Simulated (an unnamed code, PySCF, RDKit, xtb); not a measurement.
# C2FZn: from the formula to a structure, part 2 of 2

Only the formula C2FZn is given (odd number of electrons). Aim: find the structure of lowest free energy at 298.15 K, then its properties.

xtb, the unnamed code and PySCF; isolated molecules. Earlier steps stand in the parts before.

### Step 13. Density, orbitals and dipole (PBE0/def2-TZVPD)

The input, input.yaml:

```yaml
basis:
  gaussian:
    orbitals: def2-TZVPD
crystal:
  periodic: [false, false, false]
  atoms:
    - symbol: C
      position_ang: [0.000000, 0.000000, -0.446298]
    - symbol: C
      position_ang: [0.000000, 0.000000, 0.773380]
    - symbol: F
      position_ang: [0.000000, 0.000000, 2.048090]
    - symbol: Zn
      position_ang: [0.000000, 0.000000, -2.375172]
magnetization:
  spin_polarized: true
  initial_magnetization: 1
hamiltonian:
  xc: pbe0
output: {forces: true, orbitals: {seedname: orbitals}}
```

The run is started by

```bash
dft run input.yaml --threads 1 --pin off --max-ram 2610MiB --events-out events.jsonl --progress --plain --runs-dir runs
```

Log, shortened:

```text
Warning: RAYON_NUM_THREADS=1 ignored (pool sized by the plan → 1); use --threads N
Functional definition: PBE0
  name "PBE0"
[...]
1082 factors; their error is unknown
[...]
mean field -53196.92835098 eV, -1954.9510587253 hartree, gradient 2.9e-5 eV, S^2 0.753372; 0 other end points of the search recorded, 0 dependent functions left out
[...]
reference -53196.92838552 eV, -1954.9510599947 hartree; 26, 25 occupied and 139, 140 virtual orbitals, 1082 factors
Total energy: -53196.92838552 eV, -1954.9510599947 hartree
Atom 0 at     0.000000     0.000000    -0.446298 Å, force    -0.000000     0.000000     0.820521 eV/Å
Atom 1 at     0.000000     0.000000     0.773380 Å, force    -0.000000    -0.000000    -0.853445 eV/Å
Atom 2 at     0.000000     0.000000     2.048090 Å, force     0.000000    -0.000000    -0.112134 eV/Å
Atom 3 at     0.000000     0.000000    -2.375172 Å, force     0.000000    -0.000000     0.145058 eV/Å
Dipole moment:     0.000000     0.000000    -0.268309 e Å
```

It took 12 s on 1 thread of Arm Neoverse V2, shared host.

### Step 14. Frequencies after a tight-binding relaxation (GFN2-xTB)

The input, start.xyz:

```xyz
4
c508
C      0.000000     0.000000    -0.446298
C      0.000000     0.000000     0.773380
F      0.000000     0.000000     2.048090
Zn     0.000000     0.000000    -2.375172
```

The run is started by

```bash
xtb start.xyz --gfn 2 --ohess tight --uhf 1
```

Log, shortened:

```text
* xtb version 6.7.1
[...]
          :  # basis functions                  16          :
[...]
          :  # electrons                        17          :
[...]
          :  Hamiltonian                  GFN2-xTB          :
[...]
          :  net charge                          0          :
          :  unpaired electrons                  1          :
[...]
   *** convergence criteria satisfied after 11 iterations ***
[...]
   *** GEOMETRY OPTIMIZATION CONVERGED AFTER 7 ITERATIONS ***
[...]
   *** convergence criteria satisfied after 3 iterations ***
[...]
         ::                     SUMMARY                     ::
         :::::::::::::::::::::::::::::::::::::::::::::::::::::
         :: total energy              -9.424519054345 Eh    ::
         :: gradient norm              0.000022332190 Eh/a0 ::
         :: HOMO-LUMO gap              4.526575413153 eV    ::
         ::.................................................::
         :: SCC energy                -9.552205121331 Eh    ::
         :: -> isotropic ES            0.028772303926 Eh    ::
         :: -> anisotropic ES          0.004119380853 Eh    ::
         :: -> anisotropic XC         -0.000248056365 Eh    ::
         :: -> dispersion             -0.002092610002 Eh    ::
         :: repulsion energy           0.127686066986 Eh    ::
         :: add. restraining           0.000000000000 Eh    ::
         :: total charge               0.000000000000 e     ::
         :::::::::::::::::::::::::::::::::::::::::::::::::::::
[...]
         9        1.0000           -0.3395534              -9.2397 (HOMO)
        10                         -0.1732049              -4.7131 (LUMO)
[...]
     #   Z          covCN         q      C6AA      α(0)
     1   6          1.798    -0.198    36.981     9.828
     2   6          1.766     0.135    27.929     8.545
     3   9          0.785    -0.169    10.917     3.903
     4  30          0.817     0.231   280.050    39.316
[...]
molecular dipole:
                 x           y           z       tot (Debye)
 q only:       -0.000      -0.000      -1.387
   full:       -0.000      -0.000      -1.332       3.385
molecular quadrupole (traceless):
[...]
          | TOTAL ENERGY               -9.424519054345 Eh   |
          | TOTAL ENTHALPY             -9.408318426703 Eh   |
          | TOTAL FREE ENERGY          -9.444895661443 Eh   |
          | GRADIENT NORM               0.000022288336 Eh/α |
[...]
```

### Step 15. Electronic excitations (TD-PBE0/def2-SVPD)

The input, calc.py:

```python
from pyscf import gto, dft, tdscf

mol = gto.Mole()
mol.atom = [
    ('C', (0.000000, 0.000000, -0.446298)),
    ('C', (0.000000, 0.000000, 0.773380)),
    ('F', (0.000000, 0.000000, 2.048090)),
    ('Zn', (0.000000, 0.000000, -2.375172)),
]
mol.max_memory = 1860
mol.basis = 'def2-svpd'
mol.verbose = 3
mol.spin = 1
mol.charge = 0
mol.build()

mf = dft.UKS(mol, xc='pbe0')
mf = mf.density_fit(auxbasis='def2-universal-jkfit')
mf.grids.level = 2
mf.max_cycle = 100
mf.kernel()
if not mf.converged:
    mf = mf.newton().run(mf.mo_coeff, mf.mo_occ)

etot = mf.e_tot
print(f'total energy: {etot:.8f} hartree')

td = mf.TDA()
td.nstates = 5
td.kernel()
td.analyze()
roots = td.e * 27.211386
osc = td.oscillator_strength()
print('state   eV      nm      f')
for i, (w, f) in enumerate(zip(roots, osc), 1):
    print('%3d %9.4f %8.1f %9.5f' % (i, w, 1239.842 / w, f))
```

The run is started by

```bash
OMP_NUM_THREADS=1 python calc.py
```

Log:

```text
WARN: HOMO -0.15460849620418 >= LUMO -0.154608496204172

converged SCF energy = -1954.50358227134  <S^2> = 0.7530257  2S+1 = 2.0030234
total energy: -1954.50358227 hartree
Excitation energies (eV)
[3.42462237 3.42462237 3.70708422 3.70708422 4.77466415]

** Excitation energies and oscillator strengths **
state   eV      nm      f
  1    3.4246    362.0   0.07137
  2    3.4246    362.0   0.07137
  3    3.7071    334.5   0.02181
  4    3.7071    334.5   0.02181
  5    4.7747    259.7   0.00086
```

The roots found:

| excited state | energy (eV) | strength |
| --- | --- | --- |
| 1 | 3.425 | 0.0714 |
| 2 | 3.425 | 0.0714 |
| 3 | 3.707 | 0.0218 |
| 4 | 3.707 | 0.0218 |
| 5 | 4.775 | 0.0009 |

### Step 16. The cation at the same geometry (PBE0/def2-TZVPD)

The input, input.yaml:

```yaml
crystal:
  periodic: [false, false, false]
  atoms:
    - {symbol: C, position_ang: [0.000000, 0.000000, -0.446298]}
    - {symbol: C, position_ang: [0.000000, 0.000000, 0.773380]}
    - {symbol: F, position_ang: [0.000000, 0.000000, 2.048090]}
    - {symbol: Zn, position_ang: [0.000000, 0.000000, -2.375172]}
basis:
  gaussian:
    orbitals: def2-TZVPD
total_charge: 1
hamiltonian:
  xc: {name: PBE0}
```

The run is started by

```bash
dft run input.yaml --threads 1 --pin off --max-ram 2610MiB --events-out events.jsonl --progress --plain --runs-dir runs
```

Log:

```text
Warning: RAYON_NUM_THREADS=1 ignored (pool sized by the plan → 1); use --threads N
[... 2 set-up lines as earlier in the session ...]
  parameter a = 0.25
  parameter kappa = 0.804
  parameter beta = 0.06672455060314922
  exchange = (1 - a)*pbe_x(kappa = kappa, mu = beta*pi^2/3) + a*exact_x
  correlation = pbe_c(beta = beta)
1082 factors; their error is unknown
mean field evaluation 1: about -53172.5624 eV, gradient 8.9e1 eV
mean field evaluation 2: about -52990.6342 eV, gradient 2.6e2 eV
mean field evaluation 4: about -53184.6639 eV, gradient 4.4e1 eV
mean field evaluation 8: about -53188.4606 eV, gradient 1.7e-1 eV
mean field evaluation 16: about -53188.5787 eV, gradient 1.1e-4 eV
mean field -53188.57871605 eV, -1954.6442153012 hartree, gradient 2.8e-5 eV, S^2 0.000000; 0 other end points of the search recorded, 0 dependent functions left out
reference -53188.57875244 eV, -1954.6442166386 hartree; 25, 25 occupied and 140, 140 virtual orbitals, 1082 factors
Total energy: -53188.57875244 eV, -1954.6442166386 hartree
```

Run time: 5.7 s. Hardware: 1 thread of Arm Neoverse V2, shared host.

Difference from the parent: 8.35 eV. Only this spin of the product was run; a higher spin can lie lower.

### Step 17. The anion at the same geometry (PBE0/def2-TZVPD)

input.yaml, as its differences from that of step 16:

```diff
@@ -10,4 +10,6 @@
     orbitals: def2-TZVPD
-total_charge: 1
+total_charge: -1
+scf:
+  lower_state_search: off
 hamiltonian:
-  xc: {name: PBE0}
+  xc: pbe0
```

The run is started by

```bash
dft run input.yaml --threads 1 --pin off --max-ram 2610MiB --events-out events.jsonl --progress --plain --runs-dir runs
```

Log, shortened:

```text
Warning: RAYON_NUM_THREADS=1 ignored (pool sized by the plan → 1); use --threads N
[... 2 set-up lines as earlier in the session ...]
[...]
1082 factors; their error is unknown
[...]
a density is far from that of the atoms, so the factors are made again for it
1191 factors; integrals over basis functions are off by at most 1.2e-3 eV
mean field -53198.04763400 eV, -1954.9921916178 hartree, gradient 6.6e-6 eV, S^2 0.000000; 0 other end points of the search recorded, 0 dependent functions left out
reference -53198.04768702 eV, -1954.9921935663 hartree; 26, 26 occupied and 139, 139 virtual orbitals, 1191 factors
Total energy: -53198.04768702 eV, -1954.9921935663 hartree
Checks for a lower state left out: stability, starts, cluster_reference, orbital_swaps, neighbouring_geometries, increment
```

It took 6 s on 1 thread of Arm Neoverse V2, shared host.

Parent less the species with the added electron: 1.12 eV.

### Step 18. The quartet at the same geometry (PBE0/def2-TZVPD)

The input, input.yaml:

```yaml
crystal:
  periodic: [false, false, false]
  atoms:
    - symbol: C
      position_ang: [0.000000, 0.000000, -0.446298]
    - symbol: C
      position_ang: [0.000000, 0.000000, 0.773380]
    - symbol: F
      position_ang: [0.000000, 0.000000, 2.048090]
    - symbol: Zn
      position_ang: [0.000000, 0.000000, -2.375172]
basis:
  gaussian: {orbitals: def2-TZVPD}
magnetization: {spin_polarized: true, initial_magnetization: 3}
hamiltonian: {xc: {name: PBE0}}
```

The run is started by

```bash
dft run input.yaml --threads 1 --pin off --max-ram 2610MiB --events-out events.jsonl --progress --plain --runs-dir runs
```

Log, shortened:

```text
Warning: RAYON_NUM_THREADS=1 ignored (pool sized by the plan → 1); use --threads N
[... 7 set-up lines as earlier in the session ...]
1082 factors; their error is unknown
mean field evaluation 1: about -53183.0469 eV, gradient 4.4e1 eV
mean field evaluation 2: about -53152.2626 eV, gradient 8.6e1 eV
mean field evaluation 4: about -53191.1752 eV, gradient 1.0e1 eV
mean field evaluation 8: about -53191.6393 eV, gradient 1.7e-1 eV
mean field evaluation 16: about -53191.7547 eV, gradient 2.3e-1 eV
mean field evaluation 32: about -53191.6389 eV, gradient 4.8e-2 eV
mean field -53192.14292601 eV, -1954.7751976014 hartree, gradient 1.1e-5 eV, S^2 3.757329; 4 other end points of the search recorded, 0 dependent functions left out
reference -53192.14297113 eV, -1954.7751992596 hartree; 27, 24 occupied and 138, 141 virtual orbitals, 1082 factors
Total energy: -53192.14297113 eV, -1954.7751992596 hartree
```

Wall time 53 s (1 thread of Arm Neoverse V2, shared host); peak memory 0.61 GiB.

It lies 4.79 eV above the doublet.

### Step 19. Stability of the SCF solution (PBE0/def2-SVP)

The input, run.py:

```python
# FC#[C][Zn]
from pyscf import gto, dft

mol = gto.M(
    atom='''
C        0.000000       0.000000      -0.446298
C        0.000000       0.000000       0.773380
F        0.000000       0.000000       2.048090
Zn       0.000000       0.000000      -2.375172
''',
    max_memory=1860,
    spin=1,
    basis='def2-svp',
    verbose=3,
    charge=0,
)

calc0 = dft.UKS(mol)
calc0.xc = 'pbe0'
calc0 = calc0.density_fit(auxbasis='def2-universal-jkfit')
calc0.max_cycle = 100
calc0.grids.level = 3
calc0.kernel()
if not calc0.converged:
    calc0 = calc0.newton().run(calc0.mo_coeff, calc0.mo_occ)

e_tot = calc0.e_tot
print('E(%s) = %.9f' % ('PBE0', e_tot))
mo_i, mo_e, stable_i, stable_e = calc0.stability(internal=True, external=True, return_status=True)
print('stable: internal', stable_i, 'external', stable_e)
```

The run is started by

```bash
OMP_NUM_THREADS=1 python run.py
```

Log:

```text
WARN: HOMO -0.154211799389995 >= LUMO -0.154211799389988

converged SCF energy = -1954.48480306256  <S^2> = 0.75305325  2S+1 = 2.0030509
E(PBE0) = -1954.484803063
<class 'pyscf.df.df_jk.DFUKS'> wavefunction is stable in the internal stability analysis
<class 'pyscf.df.df_jk.DFUKS'> wavefunction is stable in the real -> complex stability analysis
<class 'pyscf.df.df_jk.DFUKS'> wavefunction has an UHF/UKS -> GHF/GKS instability
stable: internal True external False
```

The stability test raises a flag; for an open shell a flag towards a general spinor solution can be the free rotation of the spin.

### Step 20. What came out

The summary covers parts 1 to 2.

| quantity | value |
| --- | --- |
| lowest structure found | FC#[C][Zn], doublet, C∞v |
| next finalist | [F][Zn]1[C][C]1 ‡, doublet, 2.0 kcal/mol higher in G |
| share at equilibrium, among the finalists | 95.1 % |
| funnel | 21 starts, 5 minima at GFN2-xTB, 4 screening runs, 4 relaxed, 3 ranked |
| harmonic wavenumbers, lowest and highest (PBE0-D3(BJ)/def2-SVP) | 120 and 2335 cm⁻¹ |
| rotational constants, same geometry | 0.04937 cm⁻¹ |
| dipole moment (PBE0/def2-TZVPD) | 1.29 D |
| HOMO energy (highest over α and β) (PBE0/def2-TZVPD) | -6.08 eV |
| LUMO energy (lowest over α and β) (PBE0/def2-TZVPD) | -2.80 eV |
| lowest excitation (TD-PBE0/def2-SVPD) | 3.42 eV (f = 0.071) |
| vertical ionisation energy (to the singlet cation) | 8.35 eV |
| vertical electron affinity | 1.12 eV |
| vertical quartet less doublet | +4.79 eV |

`FC#[C][Zn]` comes out lowest. The margin, 2.0 kcal/mol, is modest. GFN2-xTB, HF/STO-3G, r2SCAN-D4/def2-SVP, PBE0-D3(BJ)/def2-SVP and MP2/def2-SVP already put its bonding pattern lowest among the structures in one piece; HF/def2-SVP favours the doublet [C]#[C][Zn][F]. One minimum inside the window was never screened. The stability test raises a flag; for an open shell a flag towards a general spinor solution can be the free rotation of the spin. The search is not exhaustive (a finite list of starts, one conformer a finalist), so a lower isomer can't be ruled out.

‡ marks the bonded skeleton alone, with all bonds drawn single: no Lewis structure was assigned that passes a check against the bond lengths.
